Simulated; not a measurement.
# AsS5: a trial structure relaxed, part 2 of 4

The task: take a trial cell of AsS5 to zero force and stress.

DFT PBE, scalar-relativistic, plane waves, PAW. The steps go on from the part before.

## 4. Another rough relaxation

The end of the coarse run is made exact in the group found at a tolerance of 0.06 Å and reduced to its primitive cell.

input.yaml

```yaml
crystal:
  lattice:
    - [5.7425430636, 0.0, 0.0]
    - [-2.8712715318, 4.9731881754, 0.0]
    - [0.0, 0.0, 3.8245948758]
  atoms:
    - { symbol: As, position: [0.0, 0.0, 0.0] }
    - { symbol: S, position: [0.5, 0.0, 0.5] }
    - { symbol: S, position: [0.5, 0.5, 0.5] }
    - { symbol: S, position: [0.0, 0.5, 0.5] }
    - { symbol: S, position: [0.3333333333, 0.6666666667, 0.0] }
    - { symbol: S, position: [0.6666666667, 0.3333333333, 0.0] }
basis:
  ecutwfc: 420
kpoints:
  mp_grid: { grid: [6, 6, 4] }
hamiltonian:
  xc: pbe
scf:
  occupations: { method: gaussian, width: 0.1 }
  lower_state_search: "off"
output:
  forces: true
  stress: true
  eigenvalues: true
relax:
  adjacent_minimum: "off"
  f_tol: 0.04
  max_steps: 70
  cell: { stress_tol: 0.4 }
```

Launch:

```console
$ dft run input.yaml --threads 1 --pin off --max-ram 2560MiB --backend cpu --events-out ev --progress --plain --runs-dir out
```

What it wrote:

```text
Warning: RAYON_NUM_THREADS=1 ignored (pool sized by the plan → 1); use --threads N
Engine: dft, x86_64-unknown-linux-gnu
Pseudopotentials: kind: paw
Pseudopotential: As, paw, valence charge 15, recommended cutoff 420 eV (normal), As.paw
Pseudopotential: S, paw, valence charge 6, recommended cutoff 420 eV (normal), S.paw
Functional definition: PBE
  parameter kappa = 0.804
  parameter beta = 0.06672455060314922
  exchange = pbe_x(kappa = kappa, mu = beta*pi^2/3)
  correlation = pbe_c(beta = beta)
Crystal: 6 atoms, lattice volume = 109.226 Å³
Basis set: ecut = 420 eV, 2149 PW (Γ), exchange–correlation on 80×80×54 points (8 copies of the dense FFT grid, shifted against one another)
Bands: 29, of which v1, the nominal top of the filled ones, is band 23 counted from 1 (22 counted from 0)
Symmetry: 24 space group operations
Space group: P6/mmm (ITA 191), of the structure as read, at distance tolerance 4.8e-5 Å
k-points: 21 of 144
Non-local potential: As, projectors of the file, l = 0: 2, l = 1: 2, l = 2: 3, l = 3: 1
Non-local potential: S, projectors of the file, l = 0: 2, l = 1: 2, l = 2: 2
PAW form: soft (Blöchl's): semilocal exchange-correlation on the pseudo side does not see the compensation charge
PAW one-centre angular grid: As, 590 points (default); XC on 64 Gauss nodes
PAW one-centre angular grid: S, 110 points (default); XC on 64 Gauss nodes
Initial density: superposition of atomic densities (neutral atoms: chi_scale 0, normalization atom), corrected by the library's trained network
Initial wavefunctions: pseudopotential atomic-orbital guess
Functional: x = pbe(κ = 0.804, μ = 0.2195149727645171), c = pbe(β = 0.06672455060314922)
SCF iter   1: F=—  HF=-9359.655533 eV  |F-HF|=—  |Δ(HF+E_count)|=         —  Δρ=5.29e-3  dr2=9.54e-2  ethr=1.77e-3  ⟨swp⟩=7.7  Hψ=2775  notcnv=0
preconditioner: auto → Kerker (q_TF=auto, 2.353 Å⁻¹)  [metal: Δε(μ)=0.063 eV  Ē_g=8.071 eV  σ=0.100 eV  W_gap=0.32  n_scr=26 (ndim 8)  ℏωp=21.0 eV  f_vac=0.000  D(μ)=7.67/eV (n_scr^D=82)]
SCF iter   2: F=—  HF=-9359.648827 eV  |F-HF|=—  |Δ(HF+E_count)|=   6.71e-3  Δρ=3.08e-3  dr2=3.37e-2  ethr=2.12e-4  ⟨swp⟩=1.0  Hψ=777  notcnv=0
SCF iter   3: F=—  HF=-9359.646116 eV  |F-HF|=—  |Δ(HF+E_count)|=   2.71e-3  Δρ=4.65e-4  dr2=5.62e-4  ethr=7.49e-5  ⟨swp⟩=1.1  Hψ=588  notcnv=0
SCF iter   4: F=—  HF=-9359.646025 eV  |F-HF|=—  |Δ(HF+E_count)|=   9.09e-5  Δρ=1.87e-4  dr2=2.98e-5  ethr=1.25e-6  ⟨swp⟩=2.0  Hψ=982  notcnv=0
SCF iter   5: F=—  HF=-9359.645928 eV  |F-HF|=—  |Δ(HF+E_count)|=   9.63e-5  Δρ=4.70e-5  dr2=2.17e-6  ethr=6.63e-8  ⟨swp⟩=2.0  Hψ=1044  notcnv=0
SCF iter   6: F=—  HF=-9359.645929 eV  |F-HF|=—  |Δ(HF+E_count)|=   5.46e-7  Δρ=1.47e-5  dr2=1.92e-7  ethr=4.82e-9  ⟨swp⟩=2.1  Hψ=1037  notcnv=0
SCF iter   7: F=-9359.645929 eV  HF=-9359.645929 eV  |F-HF|=2.49e-9  |Δ(HF+E_count)|=   8.25e-8  Δρ=2.03e-6  dr2=3.64e-9  ethr=2.22e-10  ⟨swp⟩=6.6  Hψ=2145  notcnv=0
SCF 1 converged in 7 iterations: F = -9359.645929 eV  dr2 = 3.64e-9
relax step   1: F+E_penalty+E_count = -9359.64592912 eV  Δ(F+E_penalty+E_count) = +0.000e0 eV  max|allowed force component| = 6.168e-18 eV/Å  Δτ_max = 0.0000 Å  P = +0.492 GPa  Ω = 109.226 Å³  (7 SCF iters, dr2 threshold 1.00e-7 eV, accepted)
Crystal: 6 atoms, lattice volume = 111.606 Å³
Basis set: ecut = 420 eV, 2161 PW (Γ), exchange–correlation on 80×80×54 points (8 copies of the dense FFT grid, shifted against one another)
Initial density: handed on by an earlier stage of this run
Initial wavefunctions: those handed on with the density
iter 1 solved again at ethr=2.60e-4 eV; its pass at ethr=3.10e-3 eV (dr2=1.17e-1 eV) is discarded
SCF iter   1: F=—  HF=-9359.800404 eV  |F-HF|=—  |Δ(HF+E_count)|=         —  Δρ=7.37e-3  dr2=1.17e-1  ethr=2.60e-4  ⟨swp⟩=1.0  Hψ=3206  notcnv=0
preconditioner: auto → Kerker (q_TF=auto, 2.345 Å⁻¹)  [metal: Δε(μ)=0.015 eV  Ē_g=8.069 eV  σ=0.100 eV  W_gap=0.08  n_scr=26 (ndim 8)  ℏωp=20.8 eV  f_vac=0.000  D(μ)=8.67/eV (n_scr^D=112)]
SCF iter   2: F=—  HF=-9359.786579 eV  |F-HF|=—  |Δ(HF+E_count)|=   1.38e-2  Δρ=3.73e-3  dr2=3.40e-2  ethr=2.60e-4  ⟨swp⟩=1.0  Hψ=609  notcnv=0
SCF iter   3: F=—  HF=-9359.781038 eV  |F-HF|=—  |Δ(HF+E_count)|=   5.54e-3  Δρ=7.24e-4  dr2=9.18e-4  ethr=7.55e-5  ⟨swp⟩=1.0  Hψ=610  notcnv=0
SCF iter   4: F=—  HF=-9359.781088 eV  |F-HF|=—  |Δ(HF+E_count)|=   5.02e-5  Δρ=1.92e-4  dr2=7.16e-5  ethr=2.04e-6  ⟨swp⟩=2.0  Hψ=1046  notcnv=0
SCF iter   5: F=—  HF=-9359.780890 eV  |F-HF|=—  |Δ(HF+E_count)|=   1.99e-4  Δρ=1.02e-4  dr2=1.52e-5  ethr=1.59e-7  ⟨swp⟩=2.0  Hψ=1041  notcnv=0
SCF iter   6: F=—  HF=-9359.780894 eV  |F-HF|=—  |Δ(HF+E_count)|=   4.43e-6  Δρ=3.12e-5  dr2=1.34e-6  ethr=3.38e-8  ⟨swp⟩=2.1  Hψ=1039  notcnv=0
SCF iter   7: F=-9359.780894 eV  HF=-9359.780894 eV  |F-HF|=2.64e-8  |Δ(HF+E_count)|=   1.52e-7  Δρ=6.42e-6  dr2=4.88e-8  ethr=1.33e-9  ⟨swp⟩=5.0  Hψ=2469  notcnv=0
SCF 2 converged in 7 iterations: F = -9359.780894 eV  dr2 = 4.88e-8
relax step   2: F+E_penalty+E_count = -9359.78089392 eV  Δ(F+E_penalty+E_count) = -1.350e-1 eV  max|allowed force component| = 3.624e-17 eV/Å  Δτ_max = 0.0000 Å  P = -0.025 GPa  Ω = 111.606 Å³  energy of the carried Pulay correction = -1.745e-4 eV  (7 SCF iters, dr2 threshold 6.00e-7 eV, accepted)
Crystal: 6 atoms, lattice volume = 114.209 Å³
Basis set: ecut = 420 eV, 2225 PW (Γ), exchange–correlation on 80×80×54 points (8 copies of the dense FFT grid, shifted against one another)
iter 1 solved again at ethr=4.47e-4 eV; its pass at ethr=3.10e-3 eV (dr2=2.01e-1 eV) is discarded
SCF iter   1: F=—  HF=-9360.240128 eV  |F-HF|=—  |Δ(HF+E_count)|=         —  Δρ=9.42e-3  dr2=2.01e-1  ethr=4.47e-4  ⟨swp⟩=1.1  Hψ=4030  notcnv=0
preconditioner: auto → Kerker (q_TF=auto, 2.336 Å⁻¹)  [metal: Δε(μ)=0.014 eV  Ē_g=8.158 eV  σ=0.100 eV  W_gap=0.08  n_scr=26 (ndim 8)  ℏωp=20.6 eV  f_vac=0.000  D(μ)=7.29/eV (n_scr^D=68)]
SCF iter   2: F=—  HF=-9360.214133 eV  |F-HF|=—  |Δ(HF+E_count)|=   2.60e-2  Δρ=5.24e-3  dr2=7.41e-2  ethr=4.46e-4  ⟨swp⟩=1.0  Hψ=609  notcnv=0
SCF iter   3: F=—  HF=-9360.199728 eV  |F-HF|=—  |Δ(HF+E_count)|=   1.44e-2  Δρ=8.47e-4  dr2=1.35e-3  ethr=1.65e-4  ⟨swp⟩=1.6  Hψ=768  notcnv=0
SCF iter   4: F=—  HF=-9360.199584 eV  |F-HF|=—  |Δ(HF+E_count)|=   1.44e-4  Δρ=2.00e-4  dr2=6.58e-5  ethr=3.00e-6  ⟨swp⟩=2.3  Hψ=990  notcnv=0
SCF iter   5: F=—  HF=-9360.199619 eV  |F-HF|=—  |Δ(HF+E_count)|=   3.55e-5  Δρ=8.62e-5  dr2=1.28e-5  ethr=1.46e-7  ⟨swp⟩=2.0  Hψ=1051  notcnv=0
SCF iter   6: F=—  HF=-9360.199615 eV  |F-HF|=—  |Δ(HF+E_count)|=   4.76e-6  Δρ=4.02e-5  dr2=2.18e-6  ethr=2.84e-8  ⟨swp⟩=2.0  Hψ=1059  notcnv=0
SCF iter   7: F=-9360.199615 eV  HF=-9360.199615 eV  |F-HF|=1.66e-9  |Δ(HF+E_count)|=   9.03e-7  Δρ=6.67e-6  dr2=7.05e-8  ethr=1.33e-9  ⟨swp⟩=7.0  Hψ=2929  notcnv=0
SCF 3 converged in 7 iterations: F = -9360.199615 eV  dr2 = 7.05e-8
relax step   3: F+E_penalty+E_count = -9360.19961543 eV  Δ(F+E_penalty+E_count) = -4.187e-1 eV  max|allowed force component| = 4.395e-17 eV/Å  Δτ_max = 0.0000 Å  P = -0.574 GPa  Ω = 114.209 Å³  energy of the carried Pulay correction = -3.659e-4 eV  (7 SCF iters, dr2 threshold 6.00e-7 eV, accepted)
[... 12 lines left out ...]
relax step   4: F+E_penalty+E_count = -9360.51486197 eV  Δ(F+E_penalty+E_count) = -3.152e-1 eV  max|allowed force component| = 6.862e-17 eV/Å  Δτ_max = 0.0000 Å  P = +0.155 GPa  Ω = 114.363 Å³  energy of the carried Pulay correction = -3.869e-4 eV  (7 SCF iters, dr2 threshold 6.00e-7 eV, accepted)
[... 10 lines left out ...]
relax step   5: F+E_penalty+E_count = -9360.54064321 eV  Δ(F+E_penalty+E_count) = -2.578e-2 eV  max|allowed force component| = 3.701e-17 eV/Å  Δτ_max = 0.0000 Å  P = +1.415 GPa  Ω = 115.257 Å³  energy of the carried Pulay correction = -4.569e-4 eV  (6 SCF iters, dr2 threshold 6.00e-7 eV, accepted)
[... 12 lines left out ...]
relax step   6: F+E_penalty+E_count = -9360.56042858 eV  Δ(F+E_penalty+E_count) = -1.979e-2 eV  max|allowed force component| = 5.860e-17 eV/Å  Δτ_max = 0.0000 Å  P = +0.099 GPa  Ω = 116.590 Å³  energy of the carried Pulay correction = -5.441e-4 eV  (6 SCF iters, dr2 threshold 6.00e-7 eV, accepted)
[... 11 lines left out ...]
relax step   7: F+E_penalty+E_count = -9360.56178386 eV  Δ(F+E_penalty+E_count) = -1.355e-3 eV  max|allowed force component| = 1.110e-16 eV/Å  Δτ_max = 0.0000 Å  P = -0.111 GPa  Ω = 116.534 Å³  energy of the carried Pulay correction = -5.393e-4 eV  (6 SCF iters, dr2 threshold 6.00e-7 eV, accepted)
Basis set: ecut = 420 eV, 2279 PW (Γ), exchange–correlation on 90×90×48 points (8 copies of the dense FFT grid, shifted against one another)
Initial wavefunctions: pseudopotential atomic-orbital guess (no wavefunctions were taken with the density)
iter 1 solved again at ethr=2.64e-7 eV; its pass at ethr=3.10e-3 eV (dr2=1.19e-4 eV) is discarded
SCF iter   1: F=—  HF=-9360.568816 eV  |F-HF|=—  |Δ(HF+E_count)|=         —  Δρ=2.26e-4  dr2=6.23e-6  ethr=2.64e-7  ⟨swp⟩=3.0  Hψ=4340  notcnv=0
preconditioner: auto → Kerker (q_TF=auto, 2.328 Å⁻¹)  [metal: Δε(μ)=0.036 eV  Ē_g=8.324 eV  σ=0.100 eV  W_gap=0.20  n_scr=32 (ndim 8)  ℏωp=20.4 eV  f_vac=0.000  D(μ)=5.78/eV (n_scr^D=68)]
SCF iter   2: F=—  HF=-9360.568999 eV  |F-HF|=—  |Δ(HF+E_count)|=   1.83e-4  Δρ=1.21e-4  dr2=1.79e-6  ethr=1.38e-8  ⟨swp⟩=2.0  Hψ=1080  notcnv=0
SCF iter   3: F=—  HF=-9360.569019 eV  |F-HF|=—  |Δ(HF+E_count)|=   2.04e-5  Δρ=3.29e-5  dr2=2.04e-7  ethr=3.97e-9  ⟨swp⟩=2.0  Hψ=986  notcnv=0
SCF iter   4: F=—  HF=-9360.569021 eV  |F-HF|=—  |Δ(HF+E_count)|=   1.43e-6  Δρ=3.07e-6  dr2=1.54e-8  ethr=4.53e-10  ⟨swp⟩=2.0  Hψ=1096  notcnv=0
iter 5 did not close the SCF: its close was put off for the readings that it lacked (scf_convergence_deferred on its scf_iter line)
SCF iter   5: F=-9360.569021 eV  HF=-9360.569021 eV  |F-HF|=4.18e-11  |Δ(HF+E_count)|=   6.14e-9  Δρ=4.45e-7  dr2=2.91e-10  ethr=3.42e-11  ⟨swp⟩=2.0  Hψ=896  notcnv=0
SCF iter   6: F=-9360.569021 eV  HF=-9360.569021 eV  |F-HF|=7.28e-12  |Δ(HF+E_count)|=  1.22e-10  Δρ=1.15e-7  dr2=1.84e-11  ethr=1.00e-12  ⟨swp⟩=1.5  Hψ=1776  notcnv=0
SCF 8 converged in 6 iterations: F = -9360.569021 eV  dr2 = 1.84e-11
relax step   8: F+E_penalty+E_count = -9360.56902080 eV  Δ(F+E_penalty+E_count) = -7.237e-3 eV  max|allowed force component| = 1.103e-16 eV/Å  Δτ_max = 0.0000 Å  P = -0.009 GPa  Ω = 116.534 Å³  stress off target by 1.18e-1 GPa  SCF on the basis re-selected at this cell (its energy is not comparable with the rows above)  (6 SCF iters)
basis re-selected at this cell: Δ(F+E_penalty+E_count) = -7.237e-3 eV, ΔP = +0.102 GPa vs the last step (what re-selecting the basis moved, of the pressure what is left beyond the Pulay correction that the steps carried, after the strain that the cell walked since its last selection, with what the two solves' SCF thresholds leave and, on support functions, any second-order correction that the steps lacked; it is no measure of the basis error at this ecutwfc). The dense FFT grid was sized anew with the basis: this SCF ran on 45×45×24 points, the steps before it on 40×40×27, so part of this shift can come from that change (see relax.cell in the input reference). This SCF's stress stands 1.18e-1 GPa from its target on what of the cell is left free (relax.cell.stress_tol is 4.00e-1 GPa) and its largest allowed force component is 1.10e-16 eV/Å (relax.f_tol is 4.00e-2 eV/Å): within both
SCF converged after 6 iterations
Free energy (F): -9360.569021 eV
Harris-Foulkes:  -9360.569021 eV  (|F-HF|=7.28e-12)
Internal energy: -9360.540115 eV  (E = F + TS)
E sigma→0 (E₀):  -9360.554568 eV
Entropy (-TS):   -0.028905 eV (-4.818 meV/atom)
Fermi energy:    7.529946 eV
--- Per-component energies (eV) ---
  E_band       = -253.944446
  E_kinetic    = 622.867174
  E_local      = -2375.140669  (includes V_loc(G=0)·N_el)
  E_nonlocal   = -524.138084
  E_hartree    = 1160.369473
  E_xc         = -558.188075
  E_vxc        = -507.901122  (∫ρ·V_xc dr)
  E_paw        = -4834.428159  (= ΣΔE_a)
  E_vpaw       = 209.629235  (= ΣTr[D̂ρ^β])
  E_aug_tail   = 0.000016  (compensation charges beyond the density's cutoff)
  E_ewald      = -2851.881791
  E_smearing   = -0.028905  (= −TS)
  E_closure    = 0.000000  (closes the sum)
  Σ components = -9360.569021   (vs F -9360.569021, Δ=0.00e0)
--- Forces (eV/Å), atoms counted from 1 ---
  atom   1  As    -0.00000000     0.00000000     0.00000000
  atom   2  S      0.00000000     0.00000000     0.00000000
  atom   3  S      0.00000000     0.00000000     0.00000000
  atom   4  S     -0.00000000     0.00000000     0.00000000
  atom   5  S      0.00000000     0.00000000     0.00000000
  atom   6  S     -0.00000000    -0.00000000     0.00000000
  max |Σ_I F_I| component: 4.63e-18 eV/Å
--- Stress (GPa, compression-positive) ---
        0.046124      -0.000000       0.000000
        0.000000       0.046124       0.000000
        0.000000       0.000000      -0.117820
  P = ⅓ Tr σ = -0.0085 GPa (-0.085 kbar)
--- Band table (eV; the first three rows and the last of 21) ---
  k-point 0: bands = ["-28.5666", "-28.5666", "-28.5259", "-28.5259", "-28.5210", "-9.6452", "-7.2864", "-5.9069", "-5.9069", "-2.8501", "-1.0746", "0.9704", "0.9704", "2.5863", "4.6534", "4.6534", "4.8544", "6.1185", "6.1185", "6.1856", "6.1856", "6.2238", "6.6911", "8.5130", "8.5130", "10.2764", "10.5780", "10.6833", "10.6833"]
  k-point 1: bands = ["-28.5664", "-28.5664", "-28.5274", "-28.5274", "-28.5151", "-8.8997", "-6.7065", "-5.3868", "-5.3868", "-3.5167", "-2.2974", "0.8763", "1.7206", "1.7206", "2.3701", "2.3701", "3.8676", "5.2209", "5.2209", "6.9648", "7.1849", "7.4116", "7.4116", "8.7268", "8.7268", "9.0027", "9.0027", "9.3674", "10.5615"]
  k-point 2: bands = ["-28.5663", "-28.5663", "-28.5290", "-28.5290", "-28.5092", "-6.8218", "-6.6427", "-5.8320", "-4.6526", "-4.6526", "-1.6446", "-1.3976", "0.3684", "0.3684", "3.8439", "3.8439", "3.9489", "3.9489", "4.8954", "6.0763", "6.6009", "6.6311", "6.6311", "7.2763", "7.7142", "7.7142", "10.2642", "10.2642", "12.9683"]
  k-point 20: bands = ["-28.5663", "-28.5663", "-28.5290", "-28.5290", "-28.5092", "-6.3765", "-6.3765", "-5.9043", "-5.9043", "-4.6796", "-1.8116", "0.4731", "1.0921", "1.0921", "1.8297", "1.8297", "3.8563", "4.4853", "5.2310", "5.9028", "5.9028", "6.7156", "7.8006", "7.8006", "8.6025", "8.6025", "9.2956", "10.1974", "10.1974"]
--- Relaxed structure (7 steps of the walk, 7 accepted, 1 SCFs on fresh bases) ---
  F+E_penalty+E_count = -9360.56902080 eV   max|allowed force component| = 1.103e-16 eV/Å   (the final SCF, on the basis selected at the relaxed cell)
  cell:  # Å, volume = 116.5341 Å³
    - [6.408876875003445, 6.169812242703344e-34, 0.0]
    - [-3.2044384375017225, 5.55025018347961, 0.0]
    - [0.0, 0.0, 3.276110591708573]
  atoms:
    - { symbol: As, position: [-1.4892731023255092e-35, -7.19394126219696e-36, 0.0] }
    - { symbol: S, position: [0.5, 1.499298038756936e-35, 0.49999999999999994] }
    - { symbol: S, position: [0.5, 0.5, 0.49999999999999994] }
    - { symbol: S, position: [0.0, 0.5, 0.49999999999999994] }
    - { symbol: S, position: [0.33333333333333326, 0.6666666666666666, 0.0] }
    - { symbol: S, position: [0.6666666666666667, 0.33333333333333326, 0.0] }
```

Run time: 35 s. Hardware: 1 thread of Intel Xeon at 2.70GHz, shared host; peak memory 0.41 GiB.

Step by step:

| step | energy from step 1 (eV/cell) | largest force component (eV/Å) | pressure (GPa) | volume (Å³) |
| --- | --- | --- | --- | --- |
| 1 | 0.0000 | 0.0000 | 0.49 | 109.23 |
| 2 | -0.1350 | 0.0000 | -0.03 | 111.61 |
| 3 | -0.5537 | 0.0000 | -0.57 | 114.21 |
| 4 | -0.8689 | 0.0000 | 0.15 | 114.36 |
| 5 | -0.8947 | 0.0000 | 1.41 | 115.26 |
| 6 | -0.9145 | 0.0000 | 0.10 | 116.59 |
| 7 | -0.9159 | 0.0000 | -0.11 | 116.53 |
| 8 | -0.9231 | 0.0000 | -0.01 | 116.53 |

Step 1 is the start. Step 8 repeats the geometry before it on a plane-wave basis chosen anew for that cell, so its energy need not be comparable with the rows above.

|  | before | after | change |
| --- | --- | --- | --- |
| a (Å) | 5.743 | 6.409 | +11.6 % |
| b (Å) | 5.743 | 6.409 | +11.6 % |
| c (Å) | 3.825 | 3.276 | -14.3 % |
| volume (Å³/atom) | 18.20 | 19.42 | +6.7 % |
| shortest distance (Å) | 2.531 | 2.471 | -2.4 % |
| space group (0.01 Å) | P6/mmm | P6/mmm | same |

Forces and stress were held to the start's 24 operations: a distortion of lower symmetry was not tested.

(Part 2 of 4 ends here.)
